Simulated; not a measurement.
**ScB4: one candidate of a structure search**

Aim: relax a trial structure of ScB4 and see where it ends.

Method: DFT PBE, scalar-relativistic, plane waves, PAW.

## Step 1: The structure to begin with

The structure is tetragonal, space group P4/mmm (No. 123). The conventional cell has a = 3.334 Å, b = 3.334 Å, c = 4.090 Å, α = 90.00°, β = 90.00°, γ = 90.00°. Around Sc (site symmetry 4/mmm) lie 8 B at 2.24 to 2.25 Å. Around B (site symmetry m2m) lie 3 B at 1.31 to 1.48 Å.

Coordinates:

```
CELL_PARAMETERS angstrom
3.33425 0.00000 0.00000
0.00000 3.33425 0.00000
0.00000 0.00000 4.08987
ATOMIC_POSITIONS crystal
Sc 0.00000 0.00000 0.50882
B 0.27840 0.00000 0.00903
B 0.72160 0.00000 0.00903
B 0.00000 0.27840 0.00903
B 0.00000 0.72160 0.00903
```

A structure generator made this guess: random cell by space group and Wyckoff sites (P4mm, No. 99). Lengths come from tabulated atomic sizes and are only a guess.

## Step 2: A first look at the guess

input.yaml reads:

```yaml
crystal:
  lattice:
    - [3.33424513, 0.0, 0.0]
    - [0.0, 3.33424513, 0.0]
    - [0.0, 0.0, 4.08986652]
  atoms:
    - { symbol: Sc, position: [0.0, 0.0, 0.508817] }
    - { symbol: B, position: [0.27840138, 0.0, 0.00902948] }
    - { symbol: B, position: [0.72159862, 0.0, 0.00902948] }
    - { symbol: B, position: [0.0, 0.27840138, 0.00902948] }
    - { symbol: B, position: [0.0, 0.72159862, 0.00902948] }
basis:
  ecutwfc: 420
kpoints:
  mp_grid: { grid: [6, 6, 4] }
hamiltonian:
  xc: pbe
scf:
  occupations: { method: gaussian, width: 0.1 }
  lower_state_search: "off"
output:
  forces: true
  stress: true
  eigenvalues: true
```

On the command line:

```sh
$ dft run input.yaml --threads 1 --pin off --max-ram 2560MiB --backend cpu --events-out ev --progress --plain --runs-dir out
```

The program printed, shortened:

```text
Warning: RAYON_NUM_THREADS=1 ignored (pool sized by the plan → 1); use --threads N
[...]
Pseudopotentials: kind: paw
Pseudopotential: Sc, paw, valence charge 11, recommended cutoff 420 eV (normal), Sc.paw
Pseudopotential: B, paw, valence charge 3, recommended cutoff 420 eV (normal), B.paw
Functional definition: PBE
[...]
Crystal: 5 atoms, lattice volume = 45.468 Å³
Basis set: ecut = 420 eV, 901 PW (Γ), exchange–correlation on 48×48×60 points (8 copies of the dense FFT grid, shifted against one another)
Bands: 17, of which v1, the nominal top of the filled ones, is band 12 counted from 1 (11 counted from 0)
Symmetry: 8 space group operations
Space group: P4mm (ITA 99), of the structure as read, at distance tolerance 3.6e-5 Å
k-points: 30 of 144 (time reversal used)
[...]
SCF iter   1: F=—  HF=-2747.088962 eV  |F-HF|=—  |Δ(HF+E_count)|=         —  Δρ=2.81e-2  dr2=6.25e-1  ethr=1.77e-3  ⟨swp⟩=5.4  Hψ=2662  notcnv=0
[...]
SCF iter   7: F=-2746.988578 eV  HF=-2746.988578 eV  |F-HF|=1.96e-8  |Δ(HF+E_count)|=   5.54e-7  Δρ=9.60e-6  dr2=7.14e-8  ethr=4.35e-10  ⟨swp⟩=7.0  Hψ=2616  notcnv=0
[...]
SCF converged after 7 iterations
Free energy (F): -2746.988578 eV
[...]
E sigma→0 (E₀):  -2746.982796 eV
Entropy (-TS):   -0.011564 eV (-2.313 meV/atom)
Fermi energy:    10.484614 eV
[...]
--- Forces (eV/Å), atoms counted from 1 ---
  atom   1  Sc     0.00000000     0.00000000     0.02820985
  atom   2  B     13.91159755     0.00000000    -0.00705178
  atom   3  B    -13.91159755     0.00000000    -0.00705178
  atom   4  B      0.00000000    13.91159755    -0.00705178
  atom   5  B      0.00000000   -13.91159755    -0.00705178
[...]
--- Stress (GPa, compression-positive) ---
      163.790229       0.000000      -0.000000
        0.000000     163.790229       0.000000
       -0.000000       0.000000      38.846845
  P = ⅓ Tr σ = 122.1424 GPa (1221.424 kbar)
--- Band table (eV; the first three rows and the last of 30) ---
  k-point 0: bands = ["-38.3042", "-17.1845", "-16.9846", "-16.9846", "-4.8573", "2.2397", "4.8424", "6.0506", "6.0506", "6.1468", "10.5982", "10.6017", "11.0602", "11.0602", "12.3100", "14.5896", "15.9685"]
[...]
```

Run time: 2.5 s. Hardware: 1 thread of Arm Neoverse V1, shared host; peak memory 0.31 GiB.

The probe gives pressure 122.1 GPa, largest force 13.91 eV/Å, gap on this mesh none (metal). A guess like this is first relaxed loosely on the coarse mesh.

## Step 3: Rough relaxation on the coarse mesh

input.yaml: that of step 2 with these lines changed.

```diff
@@ -24 +24,6 @@
   eigenvalues: true
+relax:
+  adjacent_minimum: "off"
+  f_tol: 0.04
+  max_steps: 70
+  cell: { stress_tol: 0.4 }
```

On the command line:

```sh
$ dft run input.yaml --threads 1 --pin off --max-ram 2560MiB --backend cpu --events-out ev --progress --plain --runs-dir out
```

The program printed:

```text
Warning: RAYON_NUM_THREADS=1 ignored (pool sized by the plan → 1); use --threads N
Engine: dft, aarch64-unknown-linux-gnu
Pseudopotentials: kind: paw
Pseudopotential: Sc, paw, valence charge 11, recommended cutoff 420 eV (normal), Sc.paw
Pseudopotential: B, paw, valence charge 3, recommended cutoff 420 eV (normal), B.paw
Functional definition: PBE
  parameter kappa = 0.804
  parameter beta = 0.06672455060314922
  exchange = pbe_x(kappa = kappa, mu = beta*pi^2/3)
  correlation = pbe_c(beta = beta)
Crystal: 5 atoms, lattice volume = 45.468 Å³
Basis set: ecut = 420 eV, 901 PW (Γ), exchange–correlation on 48×48×60 points (8 copies of the dense FFT grid, shifted against one another)
Bands: 17, of which v1, the nominal top of the filled ones, is band 12 counted from 1 (11 counted from 0)
Symmetry: 8 space group operations
Space group: P4mm (ITA 99), of the structure as read, at distance tolerance 3.6e-5 Å
k-points: 30 of 144 (time reversal used)
Non-local potential: Sc, projectors of the file, l = 0: 3, l = 1: 2, l = 2: 3, l = 3: 1
Non-local potential: B, projectors of the file, l = 0: 2, l = 1: 2, l = 2: 1
PAW form: soft (Blöchl's): semilocal exchange-correlation on the pseudo side does not see the compensation charge
PAW one-centre angular grid: Sc, 590 points (default); XC on 64 Gauss nodes
PAW one-centre angular grid: B, 110 points (default); XC on 64 Gauss nodes
Initial density: superposition of atomic densities (neutral atoms: chi_scale 0, normalization atom), corrected by the library's trained network
Initial wavefunctions: pseudopotential atomic-orbital guess
Functional: x = pbe(κ = 0.804, μ = 0.2195149727645171), c = pbe(β = 0.06672455060314922)
SCF iter   1: F=—  HF=-2747.088962 eV  |F-HF|=—  |Δ(HF+E_count)|=         —  Δρ=2.81e-2  dr2=6.25e-1  ethr=1.77e-3  ⟨swp⟩=5.4  Hψ=2662  notcnv=0
preconditioner: auto → Kerker (q_TF=auto, 2.435 Å⁻¹)  [metal: Δε(μ)=0.061 eV  Ē_g=8.254 eV  σ=0.100 eV  W_gap=0.33  n_scr=14 (ndim 8)  ℏωp=21.3 eV  f_vac=0.000  D(μ)=3.12/eV (n_scr^D=28)]
SCF iter   2: F=—  HF=-2747.025371 eV  |F-HF|=—  |Δ(HF+E_count)|=   6.36e-2  Δρ=1.61e-2  dr2=2.30e-1  ethr=1.77e-3  ⟨swp⟩=1.0  Hψ=751  notcnv=0
SCF iter   3: F=—  HF=-2746.988644 eV  |F-HF|=—  |Δ(HF+E_count)|=   3.67e-2  Δρ=3.02e-3  dr2=7.56e-3  ethr=1.00e-3  ⟨swp⟩=2.0  Hψ=665  notcnv=0  defer=9
SCF iter   4: F=—  HF=-2746.988593 eV  |F-HF|=—  |Δ(HF+E_count)|=   5.10e-5  Δρ=1.02e-3  dr2=6.06e-4  ethr=3.29e-5  ⟨swp⟩=2.2  Hψ=758  notcnv=0  defer=9
SCF iter   5: F=—  HF=-2746.988593 eV  |F-HF|=—  |Δ(HF+E_count)|=   3.48e-8  Δρ=1.81e-4  dr2=2.72e-5  ethr=2.63e-6  ⟨swp⟩=2.1  Hψ=618  notcnv=0  defer=9
SCF iter   6: F=—  HF=-2746.988578 eV  |F-HF|=—  |Δ(HF+E_count)|=   1.50e-5  Δρ=6.56e-5  dr2=5.10e-6  ethr=1.18e-7  ⟨swp⟩=2.0  Hψ=655  notcnv=0  defer=11
SCF iter   7: F=-2746.988578 eV  HF=-2746.988578 eV  |F-HF|=1.96e-8  |Δ(HF+E_count)|=   5.54e-7  Δρ=9.60e-6  dr2=7.14e-8  ethr=4.35e-10  ⟨swp⟩=7.0  Hψ=2616  notcnv=0
SCF 1 converged in 7 iterations: F = -2746.988578 eV  dr2 = 7.14e-8
relax step   1: F+E_penalty+E_count = -2746.98857847 eV  Δ(F+E_penalty+E_count) = +0.000e0 eV  max|allowed force component| = 1.391e1 eV/Å  Δτ_max = 0.0000 Å  P = +122.142 GPa  Ω = 45.468 Å³  (7 SCF iters, dr2 threshold 1.00e-7 eV, accepted)
Crystal: 5 atoms, lattice volume = 50.758 Å³
Basis set: ecut = 420 eV, 969 PW (Γ), exchange–correlation on 48×48×60 points (8 copies of the dense FFT grid, shifted against one another)
Initial density: handed on by an earlier stage of this run
Initial wavefunctions: those handed on with the density
SCF iter   1: F=—  HF=-2752.520391 eV  |F-HF|=—  |Δ(HF+E_count)|=         —  Δρ=4.97e-2  dr2=2.51e0  ethr=3.10e-3  ⟨swp⟩=5.4  Hψ=2575  notcnv=0
preconditioner: auto → LDOS  [metal: Δε(μ)=0.047 eV  Ē_g=7.479 eV  σ=0.100 eV  W_gap=0.25  n_scr=14 (ndim 8)  ℏωp=20.2 eV  f_vac=0.020  D(μ)=1.96/eV (n_scr^D=18)  β→1.0]
SCF iter   2: F=—  HF=-2751.997812 eV  |F-HF|=—  |Δ(HF+E_count)|=   5.23e-1  Δρ=2.02e-2  dr2=2.32e-1  ethr=3.10e-3  ⟨swp⟩=2.4  Hψ=1139  notcnv=0  defer=16
SCF iter   3: F=—  HF=-2751.986268 eV  |F-HF|=—  |Δ(HF+E_count)|=   1.15e-2  Δρ=4.01e-3  dr2=5.03e-3  ethr=1.01e-3  ⟨swp⟩=2.4  Hψ=837  notcnv=0  defer=17
SCF iter   4: F=—  HF=-2751.986417 eV  |F-HF|=—  |Δ(HF+E_count)|=   1.49e-4  Δρ=1.13e-3  dr2=3.25e-4  ethr=2.19e-5  ⟨swp⟩=2.4  Hψ=699  notcnv=0  defer=17
SCF iter   5: F=—  HF=-2751.986425 eV  |F-HF|=—  |Δ(HF+E_count)|=   7.71e-6  Δρ=4.81e-4  dr2=4.79e-5  ethr=1.41e-6  ⟨swp⟩=2.6  Hψ=801  notcnv=0  defer=17
SCF iter   6: F=—  HF=-2751.986439 eV  |F-HF|=—  |Δ(HF+E_count)|=   1.40e-5  Δρ=1.66e-4  dr2=1.26e-5  ethr=2.08e-7  ⟨swp⟩=2.0  Hψ=797  notcnv=0  defer=17
SCF iter   7: F=—  HF=-2751.986436 eV  |F-HF|=—  |Δ(HF+E_count)|=   2.68e-6  Δρ=5.33e-5  dr2=9.93e-7  ethr=5.49e-8  ⟨swp⟩=2.0  Hψ=783  notcnv=0  defer=17
SCF iter   8: F=-2751.986437 eV  HF=-2751.986436 eV  |F-HF|=9.87e-9  |Δ(HF+E_count)|=   1.73e-7  Δρ=1.83e-5  dr2=5.92e-8  ethr=2.17e-9  ⟨swp⟩=7.4  Hψ=2233  notcnv=0
SCF 2 converged in 8 iterations: F = -2751.986437 eV  dr2 = 5.92e-8
relax step   2: F+E_penalty+E_count = -2751.98643650 eV  Δ(F+E_penalty+E_count) = -4.998e0 eV  max|allowed force component| = 6.957e0 eV/Å  Δτ_max = 0.0278 Å  P = +73.587 GPa  Ω = 50.758 Å³  energy of the carried Pulay correction = -7.228e-3 eV  (8 SCF iters, dr2 threshold 5.00e-7 eV, accepted)
Crystal: 5 atoms, lattice volume = 56.169 Å³
Basis set: ecut = 420 eV, 1101 PW (Γ), exchange–correlation on 48×48×60 points (8 copies of the dense FFT grid, shifted against one another)
SCF iter   1: F=—  HF=-2755.275129 eV  |F-HF|=—  |Δ(HF+E_count)|=         —  Δρ=3.56e-2  dr2=1.46e0  ethr=3.10e-3  ⟨swp⟩=5.3  Hψ=2471  notcnv=0
preconditioner: auto → LDOS  [metal: Δε(μ)=0.011 eV  Ē_g=7.026 eV  σ=0.100 eV  W_gap=0.06  n_scr=14 (ndim 8)  ℏωp=19.2 eV  f_vac=0.045  D(μ)=4.86/eV (n_scr^D=64)  β→1.0]
SCF iter   2: F=—  HF=-2754.942361 eV  |F-HF|=—  |Δ(HF+E_count)|=   3.33e-1  Δρ=1.89e-2  dr2=1.28e-1  ethr=3.10e-3  ⟨swp⟩=2.4  Hψ=1035  notcnv=0  defer=20
SCF iter   3: F=—  HF=-2754.954036 eV  |F-HF|=—  |Δ(HF+E_count)|=   1.17e-2  Δρ=7.18e-3  dr2=1.40e-2  ethr=5.56e-4  ⟨swp⟩=2.7  Hψ=827  notcnv=0  defer=20
SCF iter   4: F=—  HF=-2754.953724 eV  |F-HF|=—  |Δ(HF+E_count)|=   3.12e-4  Δρ=2.88e-3  dr2=1.60e-3  ethr=6.10e-5  ⟨swp⟩=2.3  Hψ=676  notcnv=0  defer=20
SCF iter   5: F=—  HF=-2754.953886 eV  |F-HF|=—  |Δ(HF+E_count)|=   1.62e-4  Δρ=1.20e-3  dr2=4.17e-4  ethr=6.96e-6  ⟨swp⟩=2.1  Hψ=796  notcnv=0  defer=20
SCF iter   6: F=—  HF=-2754.954027 eV  |F-HF|=—  |Δ(HF+E_count)|=   1.41e-4  Δρ=4.21e-4  dr2=6.11e-5  ethr=1.81e-6  ⟨swp⟩=2.0  Hψ=802  notcnv=0  defer=20
SCF iter   7: F=—  HF=-2754.954023 eV  |F-HF|=—  |Δ(HF+E_count)|=   3.96e-6  Δρ=1.79e-4  dr2=4.56e-6  ethr=2.66e-7  ⟨swp⟩=2.0  Hψ=781  notcnv=0  defer=20
SCF iter   8: F=-2754.954030 eV  HF=-2754.954030 eV  |F-HF|=2.23e-7  |Δ(HF+E_count)|=   6.71e-6  Δρ=3.17e-5  dr2=1.38e-7  ethr=2.17e-9  ⟨swp⟩=6.0  Hψ=2564  notcnv=0
SCF 3 converged in 8 iterations: F = -2754.954030 eV  dr2 = 1.38e-7
relax step   3: F+E_penalty+E_count = -2754.95402988 eV  Δ(F+E_penalty+E_count) = -2.968e0 eV  max|allowed force component| = 2.624e0 eV/Å  Δτ_max = 0.0283 Å  P = +41.739 GPa  Ω = 56.169 Å³  energy of the carried Pulay correction = -1.385e-2 eV  (8 SCF iters, dr2 threshold 5.00e-7 eV, accepted)
[... from here on, the SCF cycles and remarks between the steps are left out ...]
relax step   4: F+E_penalty+E_count = -2756.44763411 eV  Δ(F+E_penalty+E_count) = -1.494e0 eV  max|allowed force component| = 7.330e-1 eV/Å  Δτ_max = 0.0169 Å  P = +20.365 GPa  Ω = 61.583 Å³  energy of the carried Pulay correction = -1.981e-2 eV  (7 SCF iters, dr2 threshold 5.00e-7 eV, accepted)
relax step   5: F+E_penalty+E_count = -2757.07227085 eV  Δ(F+E_penalty+E_count) = -6.246e-1 eV  max|allowed force component| = 8.142e-2 eV/Å  Δτ_max = 0.0090 Å  P = +6.239 GPa  Ω = 66.776 Å³  energy of the carried Pulay correction = -2.501e-2 eV  (6 SCF iters, dr2 threshold 5.00e-7 eV, accepted)
relax step   6: F+E_penalty+E_count = -2757.15180196 eV  Δ(F+E_penalty+E_count) = -7.953e-2 eV  max|allowed force component| = 4.072e-3 eV/Å  Δτ_max = 0.0025 Å  P = +1.025 GPa  Ω = 69.262 Å³  energy of the carried Pulay correction = -2.733e-2 eV  (6 SCF iters, dr2 threshold 5.00e-7 eV, accepted)
relax step   7: F+E_penalty+E_count = -2757.15404026 eV  Δ(F+E_penalty+E_count) = -2.238e-3 eV  max|allowed force component| = 4.608e-3 eV/Å  Δτ_max = 0.0004 Å  P = +0.064 GPa  Ω = 69.755 Å³  energy of the carried Pulay correction = -2.778e-2 eV  (4 SCF iters, dr2 threshold 5.00e-7 eV, accepted)
relax step   8: F+E_penalty+E_count = -2757.33860782 eV  Δ(F+E_penalty+E_count) = -1.846e-1 eV  max|allowed force component| = 6.441e-2 eV/Å  Δτ_max = 0.0000 Å  P = +2.341 GPa  Ω = 69.755 Å³  stress off target by 3.12e0 GPa  SCF on the basis re-selected at this cell (its energy is not comparable with the rows above)  (7 SCF iters)
relax step   9: F+E_penalty+E_count = -2757.35070567 eV  Δ(F+E_penalty+E_count) = -1.210e-2 eV  max|allowed force component| = 1.757e-2 eV/Å  Δτ_max = 0.0013 Å  P = +0.276 GPa  Ω = 71.044 Å³  energy of the carried Pulay correction = -1.292e-3 eV  (5 SCF iters, dr2 threshold 5.00e-7 eV, accepted)
relax step  10: F+E_penalty+E_count = -2757.35080132 eV  Δ(F+E_penalty+E_count) = -9.565e-5 eV  max|allowed force component| = 9.143e-3 eV/Å  Δτ_max = 0.0007 Å  P = -0.012 GPa  Ω = 71.224 Å³  energy of the carried Pulay correction = -1.489e-3 eV  (5 SCF iters, dr2 threshold 4.57e-7 eV, accepted)
iter 1 solved again at ethr=2.90e-8 eV; its pass at ethr=3.10e-3 eV (dr2=6.68e-6 eV) is discarded
SCF iter   1: F=—  HF=-2757.352263 eV  |F-HF|=—  |Δ(HF+E_count)|=         —  Δρ=5.29e-5  dr2=2.51e-7  ethr=2.90e-8  ⟨swp⟩=3.7  Hψ=3987  notcnv=0
preconditioner: auto → LDOS  [metal: Δε(μ)=0.034 eV  Ē_g=6.384 eV  σ=0.100 eV  W_gap=0.19  n_scr=18 (ndim 8)  ℏωp=17.0 eV  f_vac=0.052  D(μ)=2.94/eV (n_scr^D=26)  β→1.0]
SCF iter   2: F=—  HF=-2757.352252 eV  |F-HF|=—  |Δ(HF+E_count)|=   1.14e-5  Δρ=7.66e-6  dr2=5.21e-8  ethr=1.09e-9  ⟨swp⟩=2.1  Hψ=815  notcnv=0
SCF iter   3: F=—  HF=-2757.352252 eV  |F-HF|=—  |Δ(HF+E_count)|=   6.23e-9  Δρ=2.37e-6  dr2=3.97e-9  ethr=2.26e-10  ⟨swp⟩=2.0  Hψ=810  notcnv=0
SCF iter   4: F=-2757.352252 eV  HF=-2757.352252 eV  |F-HF|=3.64e-10  |Δ(HF+E_count)|=  6.66e-10  Δρ=8.44e-7  dr2=5.74e-10  ethr=1.39e-11  ⟨swp⟩=5.4  Hψ=2066  notcnv=0
SCF 11 converged in 4 iterations: F = -2757.352252 eV  dr2 = 5.74e-10
relax step  11: F+E_penalty+E_count = -2757.35225153 eV  Δ(F+E_penalty+E_count) = -1.450e-3 eV  max|allowed force component| = 9.885e-3 eV/Å  Δτ_max = 0.0000 Å  P = -0.014 GPa  Ω = 71.224 Å³  stress off target by 2.44e-2 GPa  SCF on the basis re-selected at this cell (its energy is not comparable with the rows above)  (4 SCF iters)
basis re-selected at this cell: Δ(F+E_penalty+E_count) = -1.450e-3 eV, ΔP = -0.002 GPa vs the last step (what re-selecting the basis moved, of the pressure what is left beyond the Pulay correction that the steps carried, after the strain that the cell walked since its last selection, with what the two solves' SCF thresholds leave and, on support functions, any second-order correction that the steps lacked; it is no measure of the basis error at this ecutwfc). This SCF's stress stands 2.44e-2 GPa from its target on what of the cell is left free (relax.cell.stress_tol is 4.00e-1 GPa) and its largest allowed force component is 9.89e-3 eV/Å (relax.f_tol is 4.00e-2 eV/Å): within both
SCF converged after 4 iterations
Free energy (F): -2757.352252 eV
Harris-Foulkes:  -2757.352252 eV  (|F-HF|=3.64e-10)
Internal energy: -2757.337565 eV  (E = F + TS)
E sigma→0 (E₀):  -2757.344908 eV
Entropy (-TS):   -0.014686 eV (-2.937 meV/atom)
Fermi energy:    5.320798 eV
--- Per-component energies (eV) ---
  E_band       = -207.111767
  E_kinetic    = 448.807016
  E_local      = -1315.139689  (includes V_loc(G=0)·N_el)
  E_nonlocal   = 132.017914
  E_hartree    = 465.825606
  E_xc         = -230.132792
  E_vxc        = -277.898625  (∫ρ·V_xc dr)
  E_paw        = -1269.806756  (= ΣΔE_a)
  E_vpaw       = -126.549679  (= ΣTr[D̂ρ^β])
  E_aug_tail   = 0.000001  (compensation charges beyond the density's cutoff)
  E_ewald      = -988.908865
  E_smearing   = -0.014686  (= −TS)
  E_closure    = 0.000000  (closes the sum)
  Σ components = -2757.352252   (vs F -2757.352252, Δ=0.00e0)
--- Forces (eV/Å), atoms counted from 1 ---
  atom   1  Sc     0.00000000     0.00000000     0.00010350
  atom   2  B     -0.00988536     0.00000000    -0.00003719
  atom   3  B      0.00988536    -0.00000000    -0.00003719
  atom   4  B      0.00000000    -0.00988536    -0.00003719
  atom   5  B     -0.00000000     0.00988536    -0.00003719
  max |Σ_I F_I| component: 4.53e-5 eV/Å
--- Stress (GPa, compression-positive) ---
       -0.008256       0.000000       0.000000
        0.000000      -0.008256       0.000000
        0.000000       0.000000      -0.024412
  P = ⅓ Tr σ = -0.0136 GPa (-0.136 kbar)
--- Band table (eV; the first three rows and the last of 30) ---
  k-point 0: bands = ["-44.1512", "-22.8464", "-22.8464", "-22.7065", "-5.8124", "0.4463", "0.4845", "1.5942", "1.5942", "2.8534", "5.6709", "5.6709", "5.9699", "6.8596", "7.3013", "8.7205", "8.8703"]
  k-point 1: bands = ["-44.1507", "-22.8454", "-22.8454", "-22.7277", "-5.4758", "0.6114", "0.7600", "1.2880", "1.2880", "1.6470", "5.9039", "6.2517", "6.6536", "6.6536", "6.8852", "8.4084", "10.2401"]
  k-point 2: bands = ["-44.1501", "-22.8445", "-22.8445", "-22.7488", "-5.0782", "0.6582", "0.8058", "1.0403", "1.0403", "1.0923", "5.0818", "6.3661", "6.7218", "7.7677", "8.6954", "8.6954", "9.0287"]
  k-point 29: bands = ["-44.1486", "-22.8601", "-22.8601", "-22.7432", "-3.6801", "-1.9457", "-1.9457", "2.1376", "3.4413", "4.3818", "4.3818", "5.4524", "5.4524", "6.4655", "7.7020", "8.5837", "9.5335"]
--- Relaxed structure (9 steps of the walk, 9 accepted, 2 SCFs on fresh bases) ---
  F+E_penalty+E_count = -2757.35225153 eV   max|allowed force component| = 9.885e-3 eV/Å   (the final SCF, on the basis selected at the relaxed cell)
  cell:  # Å, volume = 71.2235 Å³
    - [4.119741522921452, 7.196642690125265e-34, 1.2911789013963027e-32]
    - [-2.1589928070375798e-33, 4.119741522921452, 0.0]
    - [1.5837915792805314e-32, 0.0, 4.196463128057111]
  atoms:
    - { symbol: Sc, position: [1.0405494547287914e-19, 3.351721573219214e-69, 0.5089854287939185] }
    - { symbol: B, position: [0.30447068046132103, -2.8881049072526285e-35, 0.008987372801520361] }
    - { symbol: B, position: [0.6955293195386792, -1.1552419629010516e-34, 0.008987372801520361] }
    - { symbol: B, position: [1.040549454728787e-19, 0.30447068046132103, 0.008987372801520361] }
    - { symbol: B, position: [1.0405494547287869e-19, 0.6955293195386792, 0.008987372801520361] }
```

Run time: 39 s. Hardware: 1 thread of Arm Neoverse V1, shared host; peak memory 0.36 GiB.

Step by step:

| step | E - E(step 1) (eV/cell) | largest force component (eV/Å) | pressure (GPa) | volume (Å³) |
| --- | --- | --- | --- | --- |
| 1 | 0.0000 | 13.9116 | 122.14 | 45.47 |
| 2 | -4.9979 | 6.9574 | 73.59 | 50.76 |
| 3 | -7.9655 | 2.6239 | 41.74 | 56.17 |
| 4 | -9.4591 | 0.7330 | 20.36 | 61.58 |
| 5 | -10.0837 | 0.0814 | 6.24 | 66.78 |
| 6 | -10.1632 | 0.0041 | 1.03 | 69.26 |
| 7 | -10.1655 | 0.0046 | 0.06 | 69.75 |
| 8 | -10.3500 | 0.0644 | 2.34 | 69.75 |
| 9 | -10.3621 | 0.0176 | 0.28 | 71.04 |
| 10 | -10.3622 | 0.0091 | -0.01 | 71.22 |
| 11 | -10.3637 | 0.0099 | -0.01 | 71.22 |

Step 1 is the start. Steps 8, 11 each repeat the geometry before them on a plane-wave basis chosen anew, so the energy can jump there without any move.

|  | before | after | change |
| --- | --- | --- | --- |
| a (Å) | 3.334 | 4.120 | +23.6 % |
| b (Å) | 3.334 | 4.120 | +23.6 % |
| c (Å) | 4.090 | 4.196 | +2.6 % |
| volume (Å³/atom) | 9.09 | 14.24 | +56.6 % |
| shortest distance (Å) | 1.313 | 1.611 | +22.7 % |
| space group (0.01 Å) | P4/mmm | P4/mmm | same |

(Continued in part 2 of 2.)
